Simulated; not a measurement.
# TaHg2BrO4 (element-swapped structure): how the settings move a single-point run

Question: which choices in the input matter for TaHg2BrO4 (element-swapped structure)?

Method: reference: DFT r2SCAN, plane waves, PAW, scalar-relativistic, no spin polarisation.

## (1) The starting structure

Symmetry: P1, No. 1, triclinic system. Conventional cell: a = 3.695 Å, b = 3.697 Å, c = 8.713 Å, α = 90.01°, β = 90.01°, γ = 90.01°. Ta (site symmetry 1) has 8 O at 2.12 to 2.47 Å as nearest neighbours. O (site symmetry 1) is surrounded by 2 Hg at 2.03 Å and 2 Ta at 2.29 to 2.41 Å. O (site symmetry 1) is surrounded by 2 Hg at 2.02 to 2.19 Å and 2 Ta at 2.12 to 2.35 Å. O (site symmetry 1) has 2 Hg at 2.00 to 2.20 Å and 1 Ta at 2.12 Å as nearest neighbours. O (site symmetry 1) has 2 Hg at 2.12 to 2.29 Å and 2 Ta at 2.15 to 2.22 Å as nearest neighbours. Br (site symmetry 1) has 8 Hg at 3.18 to 3.47 Å as nearest neighbours. Hg (site symmetry 1) is surrounded by 4 O at 2.02 to 2.19 Å. Hg (site symmetry 1) is surrounded by 4 O at 2.00 to 2.29 Å.

As a file:

```xyz
8
Lattice="3.6946 0.0002 -0.0002 0.0002 3.6967 0.0003 -0.0005 0.0007 8.7125" Properties=species:S:1:pos:R:3 pbc="T T T"
Ta    0.0531    0.1000    0.0260
O     1.8260    3.6005    7.3037
O     0.0222    1.8109    7.4814
O     1.6829    3.6518    1.3751
O     0.0364    1.9108    1.1914
Br    3.6784    0.0454    4.4152
Hg    1.7748    1.7495    6.4717
Hg    1.7795    1.6886    2.3698
```

## (2) Baseline

The input, input.yaml:

```yaml
crystal:
  lattice:
    - [3.6946174, 0.00022949, -0.00020634]
    - [0.00022949, 3.69670493, 0.00029592]
    - [-0.00048615, 0.00069953, 8.7125075]
  atoms:
    - { symbol: Ta, position: [0.014369, 0.02706, 0.002982] }
    - { symbol: O, position: [0.494293, 0.973779, 0.838284] }
    - { symbol: O, position: [0.006102, 0.489703, 0.858678] }
    - { symbol: O, position: [0.455451, 0.9878, 0.157803] }
    - { symbol: O, position: [0.009847, 0.516874, 0.136734] }
    - { symbol: Br, position: [0.995685, 0.01211, 0.506787] }
    - { symbol: Hg, position: [0.480443, 0.473083, 0.742797] }
    - { symbol: Hg, position: [0.481658, 0.456709, 0.271994] }
kpoints:
  mp_grid: { grid: [5, 5, 2], shift: [0.5, 0.0, 0.0] }
magnetization:
  spin_polarized: false
scf:
  occupations: { method: fermi_dirac }
hamiltonian:
  pseudopotentials: { kind: paw }
  xc: r2scan
basis:
  ecutwfc: 500
output:
  forces: true
  stress: true
  eigenvalues: true
```

On the command line:

```console
$ dft run input.yaml --threads 1 --pin off --max-ram 2560MiB --backend cpu --events-out ev --progress --plain --runs-dir out
```

Output, shortened:

```text
Warning: RAYON_NUM_THREADS=1 ignored (pool sized by the plan → 1); use --threads N
[...]
Pseudopotentials: kind: paw
Pseudopotential: Ta, paw, valence charge 13, recommended cutoff 500 eV (meta_gga), Ta.paw
Pseudopotential: O, paw, valence charge 6, recommended cutoff 500 eV (meta_gga), O.paw
Pseudopotential: Br, paw, valence charge 7, recommended cutoff 500 eV (meta_gga), Br.paw
Pseudopotential: Hg, paw, valence charge 20, recommended cutoff 500 eV (meta_gga), Hg.paw
Functional definition: r2SCAN
[...]
Crystal: 8 atoms, lattice volume = 118.995 Å³
Basis set: ecut = 500 eV, 3007 PW (Γ), exchange–correlation on 108×108×256 points (64 copies of the dense FFT grid, shifted against one another)
Bands: 51, of which v1, the nominal top of the filled ones, is band 42 counted from 1 (41 counted from 0)
Symmetry: 1 space group operations
Space group: P1 (ITA 1), of the structure as read, at distance tolerance 4.9e-5 Å
k-points: 26 of 50 (time reversal used)
[...]
SCF iter   1: F=—  HF=-42663.576789 eV  |F-HF|=—  |Δ(HF+E_count)|=         —  Δρ=1.93e-2  dr2=5.78e-1  dr2_τ=4.28e-1  ethr=1.77e-3  ⟨swp⟩=6.4  Hψ=4936  notcnv=0
[...]
SCF iter   9: F=-42663.611845 eV  HF=-42663.611845 eV  |F-HF|=5.87e-9  |Δ(HF+E_count)|=   3.52e-8  Δρ=5.49e-6  dr2=1.64e-8  dr2_τ=3.23e-9  ethr=1.19e-10  ⟨swp⟩=11.1  Hψ=5232  notcnv=0
[...]
SCF converged after 9 iterations
Free energy (F): -42663.611845 eV
[...]
E sigma→0 (E₀):  -42663.600443 eV
Entropy (-TS):   -0.022804 eV (-2.850 meV/atom)
Fermi energy:    11.533429 eV
[...]
--- Forces (eV/Å), atoms counted from 1 ---
  atom   1  Ta     0.90428435     0.00621340     0.05563492
  atom   2  O     -0.19044843     0.22600703     4.38312434
  atom   3  O     -1.87985229    -0.86602950     4.00009554
  atom   4  O      0.11266208    -1.20586050    -4.27691977
  atom   5  O     -2.03825847    -0.72114218    -2.97879302
  atom   6  Br    -0.08201628     0.05157981    -0.31208314
  atom   7  Hg     1.74835432     0.41341329    -5.63946968
  atom   8  Hg     1.42528854     2.09583117     4.76835523
[...]
--- Stress (GPa, compression-positive) ---
       12.025635       0.985710      -0.532500
        0.985715      12.924239       3.055063
       -0.532499       3.055055       2.628984
  P = ⅓ Tr σ = 9.1930 GPa (91.930 kbar)
--- Band table (eV; the first three rows and the last of 26) ---
[...]
```

It took 45 s on 1 thread of Arm Neoverse V1, shared host; peak memory 0.59 GiB.

## (3) Changed: mp_grid.shift [0.5, 0.5, 0.5]

input.yaml: that of step 2 with these lines changed.

```diff
@@ -15,3 +15,3 @@
 kpoints:
-  mp_grid: { grid: [5, 5, 2], shift: [0.5, 0.0, 0.0] }
+  mp_grid: { grid: [5, 5, 2], shift: [0.5, 0.5, 0.5] }
 magnetization:
```

On the command line:

```console
$ dft run input.yaml --threads 1 --pin off --max-ram 2560MiB --backend cpu --events-out ev --progress --plain --runs-dir out
```

Output, shortened:

```text
Warning: RAYON_NUM_THREADS=1 ignored (pool sized by the plan → 1); use --threads N
[...]
[... 6 set-up lines as earlier in the session ...]
[...]
Crystal: 8 atoms, lattice volume = 118.995 Å³
Basis set: ecut = 500 eV, 3007 PW (Γ), exchange–correlation on 108×108×256 points (64 copies of the dense FFT grid, shifted against one another)
Bands: 51, of which v1, the nominal top of the filled ones, is band 42 counted from 1 (41 counted from 0)
[... 1 set-up line as earlier in the session ...]
[...]
SCF converged after 9 iterations
Free energy (F): -42663.613784 eV
[...]
E sigma→0 (E₀):  -42663.604497 eV
Entropy (-TS):   -0.018576 eV (-2.322 meV/atom)
Fermi energy:    11.612463 eV
[...]
--- Forces (eV/Å), atoms counted from 1 ---
  atom   1  Ta     0.90655295     0.02468195     0.01837454
  atom   2  O     -0.19360416     0.22214121     4.39824900
  atom   3  O     -1.88332133    -0.88143402     4.06547599
  atom   4  O      0.09826863    -1.20469947    -4.28486867
  atom   5  O     -2.02723783    -0.72426611    -2.96315183
  atom   6  Br    -0.07957691     0.05027234    -0.31936715
  atom   7  Hg     1.75465467     0.41618549    -5.67663126
  atom   8  Hg     1.42426096     2.09713274     4.76183236
[...]
--- Stress (GPa, compression-positive) ---
       12.151919       0.983738      -0.554130
        0.983743      12.888662       3.091910
       -0.554129       3.091901       2.562438
  P = ⅓ Tr σ = 9.2010 GPa (92.010 kbar)
--- Band table (eV; the first three rows and the last of 25) ---
[...]
```

Run time: 45 s. Hardware: 1 thread of Arm Neoverse V1, shared host; peak memory 0.58 GiB.

Changing the k-point mesh moves the energy by -0.2 meV/atom, and the gap on the mesh goes from 0.17 to 0.48 eV and the largest force goes from 5.92 to 5.96 eV/Å. Sampling errors of the energy have no fixed sign. A gap read on a mesh depends on which points the mesh holds, and a coarse mesh shifts the density too.

## (4) Variant: n_extra_bands 8

input.yaml: that of step 2 with these lines changed.

```diff
@@ -20,2 +20,3 @@
   occupations: { method: fermi_dirac }
+  n_extra_bands: 8
 hamiltonian:
```

On the command line:

```console
$ dft run input.yaml --threads 1 --pin off --max-ram 2560MiB --backend cpu --events-out ev --progress --plain --runs-dir out
```

Output, shortened:

```text
Warning: RAYON_NUM_THREADS=1 ignored (pool sized by the plan → 1); use --threads N
scf.n_extra_bands = 8 over 42 filled bands (N_el = 84.0): the run solves 50 bands
[...]
[... 6 set-up lines as earlier in the session ...]
[...]
Crystal: 8 atoms, lattice volume = 118.995 Å³
Basis set: ecut = 500 eV, 3007 PW (Γ), exchange–correlation on 108×108×256 points (64 copies of the dense FFT grid, shifted against one another)
Bands: 50, of which v1, the nominal top of the filled ones, is band 42 counted from 1 (41 counted from 0)
[...]
SCF converged after 9 iterations
Free energy (F): -42663.611845 eV
[...]
E sigma→0 (E₀):  -42663.600442 eV
Entropy (-TS):   -0.022805 eV (-2.851 meV/atom)
Fermi energy:    11.533436 eV
[...]
--- Forces (eV/Å), atoms counted from 1 ---
  atom   1  Ta     0.90428388     0.00621440     0.05564488
  atom   2  O     -0.19044942     0.22600396     4.38310937
  atom   3  O     -1.87984974    -0.86603642     4.00009054
  atom   4  O      0.11265861    -1.20586021    -4.27692073
  atom   5  O     -2.03826122    -0.72114208    -2.97879072
  atom   6  Br    -0.08201722     0.05157777    -0.31208448
  atom   7  Hg     1.74835399     0.41341468    -5.63946188
  atom   8  Hg     1.42529043     2.09583361     4.76835788
[...]
--- Stress (GPa, compression-positive) ---
       12.025604       0.985710      -0.532502
        0.985714      12.924221       3.055072
       -0.532501       3.055063       2.628989
  P = ⅓ Tr σ = 9.1929 GPa (91.929 kbar)
--- Band table (eV; the first three rows and the last of 26) ---
[...]
```

Wall time 44 s (1 thread of Arm Neoverse V1, shared host); peak memory 0.58 GiB.

Energy and cycle count are those of the reference, so the change (band count) left the result and the number of cycles as they were.

(Part 1 of 2 ends here.)
